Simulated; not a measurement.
# Sn2HO2: the cost of one run

Program: an electronic-structure code. Level of theory: DFT PBE+D3(BJ), scalar-relativistic, plane waves, PAW. These are calculated values, not measurements.

7 further runs of the same task are left out: 7 set aside as unsound or not needed.

**1. Starting point**

It takes space group Pmm2 (No. 25, orthorhombic). Conventional cell: a = 3.820 Å, b = 3.820 Å, c = 19.363 Å, α = 90.00°, β = 90.00°, γ = 90.00°. Around Sn (site symmetry mm2) lie 4 O at 2.25 Å. O (site symmetry mm2) has 4 Sn at 2.25 Å as nearest neighbours. H (site symmetry mm2) is surrounded by 2 Sn at 2.91 Å.

Coordinates:

```xyz
5
Lattice="3.8202 0.0000 0.0000 0.0000 3.8202 0.0000 0.0000 0.0000 19.3630" Properties=species:S:1:pos:R:3 pbc="T T T"
Sn    2.8651    0.9550    4.0000
O     0.9550    0.9550    5.1815
O     2.8651    2.8651    5.1815
Sn    0.9550    2.8651    6.3630
H     0.9550    4.7752    8.5630
```

This is the geometry of the first run shown, built on a cell relaxed beforehand with the same method.

**2. Plan of the line**

Atoms count from 1 in the order of the input.

H is moved over the surface cell at a fixed height above a rigid substrate; the origin of the map has the adsorbate above Sn4; the height is held at 2.20 Å.

The axes are (1) position of H5 along the first surface vector, from above Sn4: 8 values from 0.000 to 0.875, periodic; (2) position of H5 along the second surface vector, from above Sn4: 8 values from 0.000 to 0.875, periodic.

Nothing else is relaxed. Points are written as (first, second).

The two vectors of the plane (Å): (3.820, 0.000, 0.000); (0.000, 3.820, 0.000).

**3. Grid point (0/8, 4/8) of the map's two axes**

A dipole layer in the vacuum cancels the field that periodic copies would set up if the slab's two faces differ.

input.yaml reads:

```yaml
crystal:
  lattice:
    - [3.8201629938, 0.0, 0.0]
    - [0.0, 3.8201629938, 0.0]
    - [0.0, 0.0, 19.3630415395]
  atoms:
    - { symbol: Sn, position: [0.75, 0.25, 0.2065791158] }
    - { symbol: O, position: [0.25, 0.25, 0.2675984948] }
    - { symbol: O, position: [0.75, 0.75, 0.2675984948] }
    - { symbol: Sn, position: [0.25, 0.75, 0.3286178737] }
    - { symbol: H, position: [0.25, 1.25, 0.4422363874], spin: 1.0 }
basis:
  ecutwfc: 420
kpoints:
  mp_grid: { grid: [7, 7, 1] }
hamiltonian:
  xc: pbe
  pseudopotentials: { kind: paw, paw: { folder: soft_1 } }
  dispersion: d3bj
scf:
  occupations: { method: gaussian, width: 0.05 }
output:
  forces: true
  eigenvalues: true
  populations: true
magnetization:
  spin_polarized: true
efield:
  axis: 3
  dipole_correction: true
  ramp_width: 0.04
```

Run with:

```bash
> dft run input.yaml --threads 1 --pin off --max-ram 3072MiB --backend cpu --events-out ev --progress --plain --runs-dir out
```

What time and memory should one allow on 1 thread of Arm Neoverse V1, shared host?

About 47 s, with a peak of 0.5 GiB.
